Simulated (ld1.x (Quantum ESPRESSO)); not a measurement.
**Pseudopotential generation for europium: RRKJ, PBE**

Task: generate the file, and judge it by its errors in other configurations, its logarithmic derivatives, its ghosts and its cutoff.

Method: ld1.x (Quantum ESPRESSO) 7.5, PBE, scalar-relativistic.

### Step 1. The design

The settings as typed:

| Quantity | Value |
| --- | --- |
| element | europium (Eu, Z = 63) |
| type | norm-conserving RRKJ (Kleinman–Bylander form) |
| frozen core | [Kr] 4d10 |
| valence charge | 17 |
| reference configuration | 4f7 5s2 5p6 5d0 6s2 6p0 |
| partial waves | 5p (bound): rc 2.05 bohr; 5d (bound, empty): rc 2.90 bohr; 4f (bound): rc 1.10 bohr; 5s (bound): rc 1.80 bohr |
| occupied shells without a wave | 6s |
| local potential | the s channel |
| core correction | not asked for |

The outer shells as boxes (Hund's rule for the drawing; the calculation is spin-unpolarised):

```
[Kr] core
4d [↑↓][↑↓][↑↓][↑↓][↑↓]
4f [↑ ][↑ ][↑ ][↑ ][↑ ][↑ ][↑ ]
5s [↑↓]
5p [↑↓][↑↓][↑↓]
5d [  ][  ][  ][  ][  ]
6s [↑↓]
6p [  ][  ][  ]
```

An earlier all-electron run gives the scale for the radii.

All-electron outer shells of the reference configuration (PBE, scalar-relativistic, ld1.x):

```csv
shell,level (eV),outermost node (bohr),outermost maximum (bohr)
4p,-258.32,0.30,0.55
4d,-134.83,0.27,0.57
5s,-44.66,0.67,1.23
5p,-23.77,0.72,1.41
6s,-3.62,1.67,3.60
4f,-2.72,–,0.60
5d,-1.56,0.82,2.16
6p,-1.20,2.02,4.93
```

### Step 2. The generation run

File Eu.in:

```
 &input
   title='Eu', zed=63., rel=1, dft='PBE', iswitch=3,
   config='[Xe] 4f7 5d0 6s2 6p0',
   nld=4, rlderiv=3.15, eminld=-5.0, emaxld=5.0, deld=0.02
 /
 &inputp
   pseudotype=2, tm=.false., lloc=0,
   nlcc=.false.,
   file_pseudopw='Eu.UPF', file_wfcaegen='ae.wfc', file_wfcncgen='nc.wfc', file_beta='beta', file_chi='chi'
 /
4
5P  2  1   6.00   0.00  2.05  2.05  0.0
5D  3  2   0.00   0.00  2.90  2.90  0.0
4F  4  3   7.00   0.00  1.10  1.10  0.0
5S  1  0   2.00   0.00  1.80  1.80  0.0
 &test
   configts(1)='4f7 5s2 5p6 5d0 6s2 6p0'
 /
```

Launch:

```sh
$ ld1.x < Eu.in > Eu.out
```

The output, Eu.out (without the banner and most projector matrices):

```text
     Program LD1 v.7.5
     --------------------------- All-electron run ----------------------------

     Eu
     scalar relativistic calculation

     atomic number is 63.00
     dft =PBE   lsd =0 sic =0 latt =0  beta=0.20 tr2=1.0E-14
     Exchange-correlation= PBE
                           (   1   4   3   4   0   0   0)
     mesh =1261 r(mesh) = 100.16965 a.u. xmin = -7.00 dx = 0.01250
     1 Ry =  13.60569312 eV, c = 137.03599908

     n l     nl                  e(Ry)          e(Ha)          e(eV)
     1 0     1S 1( 2.00)     -3555.2366     -1777.6183    -48371.4578
     2 0     2S 1( 2.00)      -583.8115      -291.9057     -7943.1601
     2 1     2P 1( 6.00)      -520.1192      -260.0596     -7076.5819
     3 0     3S 1( 2.00)      -128.4701       -64.2351     -1747.9252
     3 1     3P 1( 6.00)      -108.6520       -54.3260     -1478.2859
     4 0     4S 1( 2.00)       -25.5039       -12.7520      -346.9986
     4 1     4P 1( 6.00)       -18.9862        -9.4931      -258.3200
     3 2     3D 1(10.00)       -82.1721       -41.0860     -1118.0082
     5 0     5S 1( 2.00)        -3.2828        -1.6414       -44.6643
     5 1     5P 1( 6.00)        -1.7473        -0.8736       -23.7732
     4 2     4D 1(10.00)        -9.9095        -4.9548      -134.8257
     4 3     4F 1( 7.00)        -0.1997        -0.0998        -2.7164
     5 2     5D 1( 0.00)        -0.1144        -0.0572        -1.5568
     6 0     6S 1( 2.00)        -0.2663        -0.1331        -3.6227
     6 1     6P 1( 0.00)        -0.0879        -0.0440        -1.1962

     final scf error:  7.6E-16 reached in  30 iterations

     Etot =  -21688.134433 Ry,  -10844.067217 Ha, -295082.101508 eV

     Ekin =   23237.148930 Ry,   11618.574465 Ha,  316157.517392 eV
     Encl =  -52865.583343 Ry,  -26432.791672 Ha, -719272.903739 eV
     Eh   =    8424.299131 Ry,    4212.149565 Ha,  114618.428746 eV
     Exc  =    -483.999150 Ry,    -241.999575 Ha,   -6585.143907 eV

     normalization and overlap integrals

     s(1S/1S) =  1.000000  <r> =   0.0223  <r2> =    0.0007  r(max) =   0.0142
     s(2S/2S) =  1.000000  <r> =   0.0951  <r2> =    0.0107  r(max) =   0.0806
     s(2P/2P) =  1.000000  <r> =   0.0839  <r2> =    0.0086  r(max) =   0.0652
     s(3S/3S) =  1.000000  <r> =   0.2495  <r2> =    0.0711  r(max) =   0.2275
     s(3P/3P) =  1.000000  <r> =   0.2480  <r2> =    0.0713  r(max) =   0.2247
     s(4S/4S) =  1.000000  <r> =   0.5660  <r2> =    0.3615  r(max) =   0.5256
     s(4P/4P) =  1.000000  <r> =   0.5994  <r2> =    0.4086  r(max) =   0.5526
     s(3D/3D) =  1.000000  <r> =   0.2259  <r2> =    0.0600  r(max) =   0.1839
     s(5S/5S) =  1.000000  <r> =   1.3808  <r2> =    2.1470  r(max) =   1.2298
     s(5P/5P) =  1.000000  <r> =   1.6302  <r2> =    3.0277  r(max) =   1.4111
     s(4D/4D) =  1.000000  <r> =   0.6541  <r2> =    0.4967  r(max) =   0.5737
     s(4F/4F) =  1.000000  <r> =   0.9778  <r2> =    1.3493  r(max) =   0.5956
     s(5D/5D) =  1.000000  <r> =   3.3753  <r2> =   14.4915  r(max) =   2.1584
     s(6S/6S) =  1.000000  <r> =   4.2666  <r2> =   20.7166  r(max) =   3.6034
     s(6P/6P) =  1.000000  <r> =   6.0331  <r2> =   41.9713  r(max) =   4.9252

     ------------------------ End of All-electron run ------------------------

     --------------------- Generating NC pseudopotential ---------------------

      Generating local pot.: lloc=0, matching radius rcloc =   1.8000

      Wfc   5P  rcut= 2.028  Estimated cut-off energy=       43.87 Ry
      This function has    0 nodes for 0 < r <    2.028

      Wfc   5D  rcut= 2.877  Estimated cut-off energy=       27.97 Ry
      This function has    0 nodes for 0 < r <    2.877

      Wfc   4F  rcut= 1.113  Estimated cut-off energy=      238.61 Ry
      This function has    0 nodes for 0 < r <    1.113

     ------------------- End of pseudopotential generation -------------------

     [... the all-electron block is printed once more ...]


     Computing logarithmic derivative in   3.16020
     Message from routine compute phi:
     negative determinant

      ld=  -0.668020 f2ae -1.466958 faenor  0.611082
     Message from routine compute phi:
     negative determinant

      ld=  -0.160939 f2ae  0.083377 faenor  0.561486
     Computing logarithmic derivative in   3.16020
     Computing the partial wave expansion
       no projector for channel:   0
     R is outside the sphere for l=    1 j= 0.00
     R is outside the sphere for l=    2 j= 0.00
     R is outside the sphere for l=    3 j= 0.00

     ---------------------- Testing the pseudopotential ----------------------

     Eu
     scalar relativistic calculation

     atomic number is 63.00   valence charge is 17.00
     dft =PBE   lsd =0 sic =0 latt =0  beta=0.20 tr2=1.0E-14
     mesh =1261 r(mesh) = 100.16965 xmin = -7.00 dx = 0.01250

     n l     nl             e AE (Ry)        e PS (Ry)    De AE-PS (Ry)
     4 3     4F   1( 7.00)       -0.19965       -0.19965        0.00000
     1 0     5S   1( 2.00)       -3.28277       -3.28277        0.00001
     2 1     5P   1( 6.00)       -1.74730       -1.74730        0.00000
     3 2     5D   1( 0.00)       -0.11443       -0.11443       -0.00000
     2 0     6S   1( 2.00)       -0.26626       -0.28024        0.01398  !
     3 1     6P   1( 0.00)       -0.08792       -0.08856        0.00064

     eps = 3.7E-15  iter = 10

     Etot =  -21688.134433 Ry,  -10844.067217 Ha, -295082.101508 eV
     Etotps =  -187.540380 Ry,     -93.770190 Ha,   -2551.616857 eV

     Ekin =     198.706152 Ry,      99.353076 Ha,    2703.534925 eV
     Encl =    -380.297590 Ry,    -190.148795 Ha,   -5174.212311 eV
     Ehrt =     174.791213 Ry,      87.395607 Ha,    2378.155606 eV
     Ecxc =     -20.832310 Ry,     -10.416155 Ha,    -283.438011 eV
     Epseu=    -159.907845 Ry,     -79.953922 Ha,   -2175.657067 eV

     ---------------------- End of pseudopotential test ----------------------
```

It took 1.9 s on 1 thread of Neoverse-V2, shared host. (Generation and the later configuration tests together.)

Partial waves on a coarse radial grid (AE all-electron, PS pseudo):

```tsv
r (bohr)	4f AE	4f PS
0.145	0.1731	0.0195
0.290	0.6313	0.2325
0.435	0.9360	0.7184
0.580	1.0258	1.1329
0.725	0.9884	1.1643
0.870	0.8993	0.9632
1.015	0.7974	0.8010
1.160	0.6992	0.6992
1.305	0.6104	0.6104
1.450	0.5320	0.5320
1.595	0.4638	0.4638
1.740	0.4049	0.4049
1.885	0.3542	0.3542
2.030	0.3106	0.3106
2.175	0.2733	0.2733
2.320	0.2412	0.2412
2.465	0.2135	0.2135
2.610	0.1897	0.1897
2.755	0.1691	0.1691
2.900	0.1512	0.1512
3.045	0.1357	0.1357
3.190	0.1222	0.1222
3.335	0.1103	0.1103
3.480	0.0999	0.0999
3.625	0.0907	0.0907
3.770	0.0825	0.0825
```

[end of part 1 of 2]
